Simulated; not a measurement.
# EuF2: the cost of one run

Computed with an electronic-structure code (DFT PBE+U (U_eff = 7 eV on Eu 4f), scalar-relativistic, plane waves, PAW, unless a step's input says otherwise).

2 further runs of the same task are left out: 2 set aside as unsound or not needed.

### Step 1. The structure to begin with

Symmetry: Fm-3m, No. 225, cubic system. Conventional cell: a = 5.796 Å, b = 5.796 Å, c = 5.796 Å, α = 90.00°, β = 90.00°, γ = 90.00°. Eu (site symmetry m-3m) is surrounded by 8 F at 2.51 Å. F (site symmetry -43m) has 4 Eu at 2.51 Å as nearest neighbours.

Structure file:

```cif
data_structure
_symmetry_space_group_name_H-M 'P 1'
_symmetry_Int_Tables_number 1
_cell_length_a 4.0984
_cell_length_b 4.0984
_cell_length_c 4.0984
_cell_angle_alpha 60.000
_cell_angle_beta 60.000
_cell_angle_gamma 60.000
_cell_volume 48.68
loop_
_atom_site_label
_atom_site_type_symbol
_atom_site_fract_x
_atom_site_fract_y
_atom_site_fract_z
_atom_site_occupancy
Eu1 Eu 0.00000 0.00000 0.00000 1
F1 F 0.25000 0.25000 0.25000 1
F2 F 0.75000 0.75000 0.75000 1
```

The cell is the measured one, not relaxed. An earlier run on this cell at PBE+U (U_eff = 7 eV on Eu 4f) gave 4.35 GPa at 16.226 Å³/atom (8×8×8 mesh), mesh gap 2.98 eV, moments in the atoms' spheres Eu 6.77 μB. The cell is compressed at this level.

### Step 2. Bands on a fine mesh

Contents of input.yaml:

```yaml
crystal:
  lattice:
    - [0.0, 2.897999016, 2.897999016]
    - [2.897999016, 0.0, 2.897999016]
    - [2.897999016, 2.897999016, 0.0]
  atoms:
    - { symbol: Eu, position: [0.0, 0.0, 0.0], spin: 7.44 }
    - { symbol: F, position: [0.25, 0.25, 0.25] }
    - { symbol: F, position: [0.75, 0.75, 0.75] }
basis:
  ecutwfc: 420
  ecutrho_ratio: 4
kpoints:
  mp_grid: { grid: [8, 8, 8] }
hamiltonian:
  xc: pbe
  hubbard: { sites: [{ species: Eu, l: f, u_eff: 7.0 }] }
scf:
  occupations: { method: gaussian, width: 0.05 }
  lower_state_search: "off"
output:
  forces: true
  stress: true
  eigenvalues: true
  populations: true
  hubbard: { sites: [{ species: Eu, l: f }] }
  eigenstates:
    nscf_kmesh: { grid: [18, 18, 18] }
    de_dk: true
    e_range: [-2.5, 5.480082021603]
  write_density: true
  write_potential: true
  elf: true
  volumetric_format: npy
magnetization:
  spin_polarized: true
checkpoint:
  read: start.run
  write: ck
  compress: false
  write_wavefunctions: false
  write_every: 100000
```

The run starts from a saved state of the same cell, the folder start.run.

The run is started by

```
$ dft run input.yaml --threads 4 --pin off --max-ram 9216MiB --backend cpu --events-out ev --progress --plain --runs-dir out
```

Q: Estimate wall time and peak memory on 4 threads of Arm Neoverse V1, shared host.

About 6 s, with a peak of 0.57 GiB.
